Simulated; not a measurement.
# F3GeH3N with multiplicity 2: reaction (atom abstraction by a radical)

Aim: the minimum-energy path and barrier of the reaction (atom abstraction by a radical). The ends are relaxed first, then joined by a nudged elastic band. Meant to form: H2–N6; to break: Ge1–H2. The start is a guess near the saddle point, from which both ends are pulled out.

Method: UKS PBE-D4/def2-SVP.

## Step 1: The starting structure

Bond lengths: Ge1–H2 1.800 Å, Ge1–F3 1.680 Å, Ge1–F4 1.679 Å, Ge1–F5 1.679 Å, N6–H7 1.060 Å, N6–H8 1.060 Å. Angles: H2–Ge1–F3 109.4°, H2–Ge1–F4 109.5°, H2–Ge1–F5 109.5°, F3–Ge1–F4 109.5°, F3–Ge1–F5 109.5°, F4–Ge1–F5 109.5°, H7–N6–H8 120.0°.

Coordinates:

```xyz
8

Ge    0.0000    0.0000    0.0000
H     0.0000    0.0000    1.8000
F     1.5842    0.0000   -0.5594
F    -0.7913    1.3709   -0.5594
F    -0.7913   -1.3709   -0.5594
N     0.0000    0.0000    3.1600
H    -0.4960   -0.7725    3.6900
H     0.4960    0.7725    3.6900
```

## Step 2: Pulling towards end A

Springs on the bonds that form and break draw the guess towards this end; the thresholds are loose.

The input, input.yaml:

```yaml
crystal:
  periodic: [false, false, false]
  atoms:
    - { symbol: Ge, position_ang: [0.0, 0.0, 0.0] }
    - { symbol: H, position_ang: [0.0, 0.0, 1.8] }
    - { symbol: F, position_ang: [1.5842, 0.0, -0.5594] }
    - { symbol: F, position_ang: [-0.7913, 1.3709, -0.5594] }
    - { symbol: F, position_ang: [-0.7913, -1.3709, -0.5594] }
    - { symbol: "N", position_ang: [0.0, 0.0, 3.16] }
    - { symbol: H, position_ang: [-0.496, -0.7725, 3.69] }
    - { symbol: H, position_ang: [0.496, 0.7725, 3.69] }
magnetization:
  spin_polarized: true
  initial_magnetization: 1
basis:
  gaussian: { orbitals: def2-SVP }
hamiltonian:
  xc: pbe
  dispersion: d4
relax:
  f_tol: 0.15
  max_steps: 25
  restrain:
    - { distance: [1, 5], at: 2.26, k: 30.0 }
    - { distance: [0, 1], at: 1.55, k: 30.0 }
output:
  orbitals: {}
```

Started as:

```bash
dft run input.yaml --threads 4 --pin off --max-ram 5120MiB --backend cpu --events-out ev --progress --plain --runs-dir out
```

The program printed:

```text
Warning: RAYON_NUM_THREADS=4 ignored (pool sized by the plan → 4); use --threads N
The last accepted step is kept in <dir> (removed where the run ends without a failure and the disk answers)
Engine: dft, aarch64-unknown-linux-gnu
Functional definition: PBE
  parameter kappa = 0.804
  parameter beta = 0.06672455060314922
  exchange = pbe_x(kappa = kappa, mu = beta*pi^2/3)
  correlation = pbe_c(beta = beta)
1141 factors; their error is unknown
mean field evaluation 1: about -66163.0256 eV, gradient 5.7e1 eV
mean field evaluation 2: about -66086.3709 eV, gradient 1.2e2 eV
mean field evaluation 4: about -66171.4167 eV, gradient 2.6e1 eV
mean field evaluation 8: about -66173.6634 eV, gradient 1.2e1 eV
mean field evaluation 16: about -66174.8402 eV, gradient 1.7e-1 eV
mean field evaluation 32: about -66174.6997 eV, gradient 3.1e0 eV
mean field -66174.84036529 eV, -2431.8805285067 hartree, gradient 1.5e-5 eV, S^2 0.752450; 3 other end points of the search recorded, 0 dependent functions left out
the calculation of the forces begins
reference -66174.84040134 eV, -2431.8805298314 hartree; 35, 34 occupied and 68, 69 virtual orbitals, 1141 factors
relax step   1: F+E_penalty+E_count = -66174.95605359 eV  Δ(F+E_penalty+E_count) = +0.000e0 eV  max|allowed force component| = 3.406e0 eV/Å  E_restraint = 13.08750000 eV  max|allowed force component, restraints' pulls added| = 3.231e1 eV/Å  Δτ_max = 0.0000 Å  (113 SCF iters, accepted)
  distance H 1 - N 5 = 1.3600 Å
  distance Ge 0 - H 1 = 1.8000 Å
these checks for a lower state are left out or cut short: starts, cluster_reference, orbital_swaps, neighbouring_geometries, increment
1141 factors; their error is unknown
mean field -66174.87431560 eV, -2431.8817761574 hartree, gradient 2.3e-5 eV, S^2 0.752949; 1 other end points of the search recorded, 0 dependent functions left out
the calculation of the forces begins
reference -66174.87435086 eV, -2431.8817774534 hartree; 35, 34 occupied and 68, 69 virtual orbitals, 1141 factors
relax step   2: F+E_penalty+E_count = -66174.98894904 eV  Δ(F+E_penalty+E_count) = -3.290e-2 eV  max|allowed force component| = 2.132e0 eV/Å  E_restraint = 4.81498794 eV  max|allowed force component, restraints' pulls added| = 1.796e1 eV/Å  Δτ_max = 0.1952 Å  (78 SCF iters, accepted)
  distance H 1 - N 5 = 1.6943 Å
  distance Ge 0 - H 1 = 1.5807 Å
these checks for a lower state are left out or cut short: starts, cluster_reference, orbital_swaps, neighbouring_geometries, increment
1141 factors; their error is unknown
mean field -66174.64296108 eV, -2431.8732740355 hartree, gradient 2.9e-5 eV, S^2 0.752910; 0 other end points of the search recorded, 0 dependent functions left out
the calculation of the forces begins
reference -66174.64299586 eV, -2431.8732753137 hartree; 35, 34 occupied and 68, 69 virtual orbitals, 1141 factors
relax step   3: F+E_penalty+E_count = -66174.75371494 eV  Δ(F+E_penalty+E_count) = +2.352e-1 eV  max|allowed force component| = 3.062e0 eV/Å  E_restraint = 0.84953094 eV  max|allowed force component, restraints' pulls added| = 4.403e0 eV/Å  Δτ_max = 0.1948 Å  (37 SCF iters, accepted)
  distance H 1 - N 5 = 2.0536 Å
  distance Ge 0 - H 1 = 1.4316 Å
these checks for a lower state are left out or cut short: starts, cluster_reference, orbital_swaps, neighbouring_geometries, increment
1141 factors; their error is unknown
mean field evaluation 64: about -66175.0705 eV, gradient 2.0e-1 eV
mean field -66175.07069195 eV, -2431.8889928553 hartree, gradient 2.1e-5 eV, S^2 0.752752; 0 other end points of the search recorded, 0 dependent functions left out
the calculation of the forces begins
reference -66175.07072816 eV, -2431.8889941859 hartree; 35, 34 occupied and 68, 69 virtual orbitals, 1141 factors
relax step   4: F+E_penalty+E_count = -66175.17591742 eV  Δ(F+E_penalty+E_count) = -4.222e-1 eV  max|allowed force component| = 2.026e0 eV/Å  E_restraint = 0.05355804 eV  max|allowed force component, restraints' pulls added| = 1.230e0 eV/Å  Δτ_max = 0.1946 Å  (38 SCF iters, accepted)
  distance H 1 - N 5 = 2.2116 Å
  distance Ge 0 - H 1 = 1.5150 Å
these checks for a lower state are left out or cut short: starts, cluster_reference, orbital_swaps, neighbouring_geometries, increment
1141 factors; their error is unknown
mean field -66175.37978114 eV, -2431.9003516734 hartree, gradient 2.5e-5 eV, S^2 0.752669; 0 other end points of the search recorded, 0 dependent functions left out
the calculation of the forces begins
reference -66175.37981680 eV, -2431.9003529841 hartree; 35, 34 occupied and 68, 69 virtual orbitals, 1141 factors
relax step   5: F+E_penalty+E_count = -66175.48286499 eV  Δ(F+E_penalty+E_count) = -3.069e-1 eV  max|allowed force component| = 1.205e0 eV/Å  E_restraint = 0.01265828 eV  max|allowed force component, restraints' pulls added| = 1.205e0 eV/Å  Δτ_max = 0.1943 Å  (38 SCF iters, accepted)
  distance H 1 - N 5 = 2.2884 Å
  distance Ge 0 - H 1 = 1.5562 Å
these checks for a lower state are left out or cut short: starts, cluster_reference, orbital_swaps, neighbouring_geometries, increment
1141 factors; their error is unknown
mean field -66175.49699889 eV, -2431.9046593462 hartree, gradient 1.3e-5 eV, S^2 0.752654; 0 other end points of the search recorded, 0 dependent functions left out
the calculation of the forces begins
reference -66175.49703560 eV, -2431.9046606952 hartree; 35, 34 occupied and 68, 69 virtual orbitals, 1141 factors
relax step   6: F+E_penalty+E_count = -66175.59988135 eV  Δ(F+E_penalty+E_count) = -1.170e-1 eV  max|allowed force component| = 5.394e-1 eV/Å  E_restraint = 0.00685134 eV  max|allowed force component, restraints' pulls added| = 4.930e-1 eV/Å  Δτ_max = 0.2000 Å  (36 SCF iters, accepted)
  distance H 1 - N 5 = 2.2412 Å
  distance Ge 0 - H 1 = 1.5399 Å
these checks for a lower state are left out or cut short: starts, cluster_reference, orbital_swaps, neighbouring_geometries, increment
1141 factors; their error is unknown
mean field -66175.51149550 eV, -2431.9051920871 hartree, gradient 2.0e-5 eV, S^2 0.752829; 0 other end points of the search recorded, 0 dependent functions left out
the calculation of the forces begins
reference -66175.51153244 eV, -2431.9051934445 hartree; 35, 34 occupied and 68, 69 virtual orbitals, 1141 factors
relax step   7: F+E_penalty+E_count = -66175.61380545 eV  Δ(F+E_penalty+E_count) = -1.392e-2 eV  max|allowed force component| = 7.474e-2 eV/Å  E_restraint = 0.00037774 eV  max|allowed force component, restraints' pulls added| = 1.326e-1 eV/Å  Δτ_max = 0.0714 Å  (33 SCF iters, accepted)
  distance H 1 - N 5 = 2.2562 Å
  distance Ge 0 - H 1 = 1.5467 Å
1141 factors; their error is unknown
mean field evaluation 96: about -66175.2171 eV, gradient 9.0e0 eV
mean field -66175.51149550 eV, -2431.9051920871 hartree, gradient 2.0e-5 eV, S^2 0.752829; 1 other end points of the search recorded, 0 dependent functions left out
the calculation of the forces begins
reference -66175.51153244 eV, -2431.9051934445 hartree; 35, 34 occupied and 68, 69 virtual orbitals, 1141 factors
Total energy: -66175.61384239 eV, -2431.9089532656 hartree
Atom 0 at     0.036555    -0.019801    -0.177793 Å, force     0.001087    -0.028406    -0.006967 eV/Å
Atom 1 at     0.146607    -0.085170     1.363619 Å, force    -0.009118     0.008872    -0.002974 eV/Å
Atom 2 at     1.579041     0.012868    -0.984656 Å, force    -0.030313     0.000566     0.027622 eV/Å
Atom 3 at    -0.811107     1.389589    -0.751492 Å, force     0.017929    -0.023129     0.034641 eV/Å
Atom 4 at    -0.815832    -1.374368    -0.865967 Å, force     0.025783     0.037606     0.034924 eV/Å
Atom 5 at     0.102914    -0.067922     3.619334 Å, force    -0.074738     0.037757     0.018774 eV/Å
Atom 6 at    -0.555252    -0.607164     4.227533 Å, force     0.037477    -0.015592    -0.057008 eV/Å
Atom 7 at     0.318674     0.751968     4.231222 Å, force     0.031893    -0.017674    -0.049013 eV/Å
Dipole moment:    -0.078449     0.053708     1.115605 e Å
```

Run time: 16 s. Hardware: 4 threads of Arm Neoverse V1, shared host; peak memory 0.23 GiB.

The steps of the relaxation:

| step | energy from step 1 (eV) | largest force component (eV/Å) |
| --- | --- | --- |
| 1 | 0.0000 | 3.4059 |
| 2 | -0.0329 | 2.1317 |
| 3 | 0.2023 | 3.0625 |
| 4 | -0.2199 | 2.0262 |
| 5 | -0.5268 | 1.2050 |
| 6 | -0.6438 | 0.5394 |
| 7 | -0.6578 | 0.0747 |

Step 1 is the start. Energies and forces in the table leave out the springs, which the log lists apart; the run stops on the force with the springs' pull added.

After: Bond lengths: Ge1–H2 1.547 Å, Ge1–F3 1.741 Å, Ge1–F4 1.742 Å, Ge1–F5 1.742 Å, N6–H7 1.046 Å, N6–H8 1.046 Å. Angles: H2–Ge1–F3 113.6°, H2–Ge1–F4 113.4°, H2–Ge1–F5 113.3°, F3–Ge1–F4 105.3°, F3–Ge1–F5 105.4°, F4–Ge1–F5 105.1°, H7–N6–H8 101.2°.

## Step 3: Relaxing end A

It starts where the restrained run ended.

The input, input.yaml:

```yaml
crystal:
  periodic: [false, false, false]
  atoms:
    - { symbol: Ge, position_ang: [0.036555, -0.019801, -0.177793] }
    - { symbol: H, position_ang: [0.146607, -0.08517, 1.363619] }
    - { symbol: F, position_ang: [1.579041, 0.012868, -0.984656] }
    - { symbol: F, position_ang: [-0.811107, 1.389589, -0.751492] }
    - { symbol: F, position_ang: [-0.815832, -1.374368, -0.865967] }
    - { symbol: "N", position_ang: [0.102914, -0.067922, 3.619334] }
    - { symbol: H, position_ang: [-0.555252, -0.607164, 4.227533] }
    - { symbol: H, position_ang: [0.318674, 0.751968, 4.231222] }
magnetization:
  spin_polarized: true
  initial_magnetization: 1
basis:
  gaussian: { orbitals: def2-SVP }
hamiltonian:
  xc: pbe
  dispersion: d4
relax:
  f_tol: 0.03
  max_steps: 50
output:
  orbitals: {}
```

Started as:

```bash
dft run input.yaml --threads 4 --pin off --max-ram 5120MiB --backend cpu --events-out ev --progress --plain --runs-dir out
```

The program printed:

```text
Warning: RAYON_NUM_THREADS=4 ignored (pool sized by the plan → 4); use --threads N
[... 7 set-up lines as earlier in the session ...]
1141 factors; their error is unknown
mean field evaluation 1: about -66168.0057 eV, gradient 4.8e1 eV
mean field evaluation 2: about -66143.5876 eV, gradient 9.9e1 eV
mean field evaluation 4: about -66175.5023 eV, gradient 4.6e0 eV
mean field evaluation 8: about -66175.5875 eV, gradient 8.2e-2 eV
mean field evaluation 16: about -66175.5115 eV, gradient 3.9e-4 eV
mean field -66175.51146830 eV, -2431.9051910874 hartree, gradient 2.3e-5 eV, S^2 0.752829; 0 other end points of the search recorded, 0 dependent functions left out
the calculation of the forces begins
reference -66175.51150546 eV, -2431.9051924530 hartree; 35, 34 occupied and 68, 69 virtual orbitals, 1141 factors
relax step   1: F+E_penalty+E_count = -66175.61377825 eV  Δ(F+E_penalty+E_count) = +0.000e0 eV  max|allowed force component| = 7.482e-2 eV/Å  Δτ_max = 0.0000 Å  (32 SCF iters, accepted)
these checks for a lower state are left out or cut short: starts, cluster_reference, orbital_swaps, neighbouring_geometries, increment
1141 factors; their error is unknown
mean field -66175.48280276 eV, -2431.9041376482 hartree, gradient 7.3e-6 eV, S^2 0.753068; 0 other end points of the search recorded, 0 dependent functions left out
the calculation of the forces begins
reference -66175.48283970 eV, -2431.9041390057 hartree; 35, 34 occupied and 68, 69 virtual orbitals, 1141 factors
relax step   2: F+E_penalty+E_count = -66175.58790578 eV  Δ(F+E_penalty+E_count) = +2.587e-2 eV  max|allowed force component| = 1.431e0 eV/Å  Δτ_max = 0.1935 Å  (36 SCF iters, rejected (line search))
these checks for a lower state are left out or cut short: starts, cluster_reference, orbital_swaps, neighbouring_geometries, increment
1141 factors; their error is unknown
mean field evaluation 32: about -66175.5156 eV, gradient 5.0e-4 eV
mean field -66175.51556207 eV, -2431.9053415304 hartree, gradient 1.5e-5 eV, S^2 0.752852; 0 other end points of the search recorded, 0 dependent functions left out
the calculation of the forces begins
reference -66175.51559907 eV, -2431.9053428902 hartree; 35, 34 occupied and 68, 69 virtual orbitals, 1141 factors
relax step   3: F+E_penalty+E_count = -66175.61916071 eV  Δ(F+E_penalty+E_count) = -5.382e-3 eV  max|allowed force component| = 1.112e-1 eV/Å  Δτ_max = 0.0462 Å  (34 SCF iters, accepted)
these checks for a lower state are left out or cut short: starts, cluster_reference, orbital_swaps, neighbouring_geometries, increment
1141 factors; their error is unknown
mean field -66175.51527843 eV, -2431.9053311069 hartree, gradient 1.2e-5 eV, S^2 0.752949; 0 other end points of the search recorded, 0 dependent functions left out
the calculation of the forces begins
reference -66175.51531544 eV, -2431.9053324672 hartree; 35, 34 occupied and 68, 69 virtual orbitals, 1141 factors
relax step   4: F+E_penalty+E_count = -66175.62006063 eV  Δ(F+E_penalty+E_count) = -8.999e-4 eV  max|allowed force component| = 3.125e-1 eV/Å  Δτ_max = 0.0768 Å  (34 SCF iters, accepted)
these checks for a lower state are left out or cut short: starts, cluster_reference, orbital_swaps, neighbouring_geometries, increment
1141 factors; their error is unknown
mean field -66175.51708992 eV, -2431.9053976781 hartree, gradient 2.5e-5 eV, S^2 0.752904; 0 other end points of the search recorded, 0 dependent functions left out
the calculation of the forces begins
reference -66175.51712689 eV, -2431.9053990367 hartree; 35, 34 occupied and 68, 69 virtual orbitals, 1141 factors
relax step   5: F+E_penalty+E_count = -66175.62177903 eV  Δ(F+E_penalty+E_count) = -1.718e-3 eV  max|allowed force component| = 1.338e-2 eV/Å  Δτ_max = 0.0243 Å  (32 SCF iters, accepted)
1141 factors; their error is unknown
mean field evaluation 64: about -66175.5171 eV, gradient 2.8e-4 eV
mean field -66175.51708992 eV, -2431.9053976780 hartree, gradient 2.7e-5 eV, S^2 0.752904; 1 other end points of the search recorded, 0 dependent functions left out
the calculation of the forces begins
reference -66175.51712689 eV, -2431.9053990367 hartree; 35, 34 occupied and 68, 69 virtual orbitals, 1141 factors
Total energy: -66175.62181600 eV, -2431.9092462903 hartree
Atom 0 at     0.028623    -0.017123    -0.132852 Å, force     0.000341    -0.000496    -0.013378 eV/Å
Atom 1 at     0.106020    -0.064129     1.412348 Å, force    -0.000580     0.000498     0.004352 eV/Å
Atom 2 at     1.584967     0.007703    -0.914174 Å, force    -0.001357    -0.000085     0.003507 eV/Å
Atom 3 at    -0.805976     1.388197    -0.736499 Å, force     0.000527    -0.000626     0.003384 eV/Å
Atom 4 at    -0.809902    -1.376714    -0.827838 Å, force     0.000665     0.001009     0.003543 eV/Å
Atom 5 at     0.070971    -0.045233     3.535223 Å, force     0.000741    -0.000098     0.003452 eV/Å
Atom 6 at    -0.523886    -0.631948     4.161047 Å, force     0.003767     0.005859    -0.002349 eV/Å
Atom 7 at     0.350783     0.739247     4.164545 Å, force    -0.004104    -0.006061    -0.002512 eV/Å
Dipole moment:    -0.054461     0.034851     1.183158 e Å
```

It took 9 s on 4 threads of Arm Neoverse V1, shared host; peak memory 0.18 GiB.

Relaxation path:

| step | energy from step 1 (eV) | largest force component (eV/Å) |
| --- | --- | --- |
| 1 | 0.0000 | 0.0748 |
| 2x | 0.0259 | 1.4313 |
| 3 | -0.0054 | 0.1112 |
| 4 | -0.0063 | 0.3125 |
| 5 | -0.0080 | 0.0134 |

Step 1 is the start. 1 step was tried and not accepted (2; marked x where the table lists them).

After: Bond lengths: Ge1–H2 1.548 Å, Ge1–F3 1.742 Å, Ge1–F4 1.742 Å, Ge1–F5 1.742 Å, N6–H7 1.044 Å, N6–H8 1.044 Å. Angles: H2–Ge1–F3 113.8°, H2–Ge1–F4 113.2°, H2–Ge1–F5 113.5°, F3–Ge1–F4 105.1°, F3–Ge1–F5 105.2°, F4–Ge1–F5 105.1°, H7–N6–H8 102.3°.

## Step 4: A restrained relaxation towards end B

Springs on the bonds that form and break draw the guess towards this end; the thresholds are loose.

The input, input.yaml:

```yaml
crystal:
  periodic: [false, false, false]
  atoms:
    - { symbol: Ge, position_ang: [0.0, 0.0, 0.0] }
    - { symbol: H, position_ang: [0.0, 0.0, 1.8] }
    - { symbol: F, position_ang: [1.5842, 0.0, -0.5594] }
    - { symbol: F, position_ang: [-0.7913, 1.3709, -0.5594] }
    - { symbol: F, position_ang: [-0.7913, -1.3709, -0.5594] }
    - { symbol: "N", position_ang: [0.0, 0.0, 3.16] }
    - { symbol: H, position_ang: [-0.496, -0.7725, 3.69] }
    - { symbol: H, position_ang: [0.496, 0.7725, 3.69] }
magnetization:
  spin_polarized: true
  initial_magnetization: 1
basis:
  gaussian: { orbitals: def2-SVP }
hamiltonian:
  xc: pbe
  dispersion: d4
relax:
  f_tol: 0.15
  max_steps: 25
  restrain:
    - { distance: [1, 5], at: 1.06, k: 30.0 }
    - { distance: [0, 1], at: 2.75, k: 30.0 }
```

Started as:

```bash
dft run input.yaml --threads 4 --pin off --max-ram 5120MiB --backend cpu --events-out ev --progress --plain --runs-dir out
```

The program printed, shortened:

```text
Warning: RAYON_NUM_THREADS=4 ignored (pool sized by the plan → 4); use --threads N
[...]
[... 1 set-up line as earlier in the session ...]
[...]
1141 factors; their error is unknown
[...]
mean field -66174.84036529 eV, -2431.8805285067 hartree, gradient 1.5e-5 eV, S^2 0.752450; 3 other end points of the search recorded, 0 dependent functions left out
[...]
reference -66174.84040134 eV, -2431.8805298314 hartree; 35, 34 occupied and 68, 69 virtual orbitals, 1141 factors
[...]
relax step  12: F+E_penalty+E_count = -66177.18261516 eV  Δ(F+E_penalty+E_count) = -4.435e-2 eV  max|allowed force component| = 5.244e-1 eV/Å  E_restraint = 0.00851104 eV  max|allowed force component, restraints' pulls added| = 3.580e-1 eV/Å  Δτ_max = 0.1765 Å  (32 SCF iters, accepted)
  distance H 1 - N 5 = 1.0413 Å
  distance Ge 0 - H 1 = 2.7648 Å
[...]
```

[end of part 1 of 3]
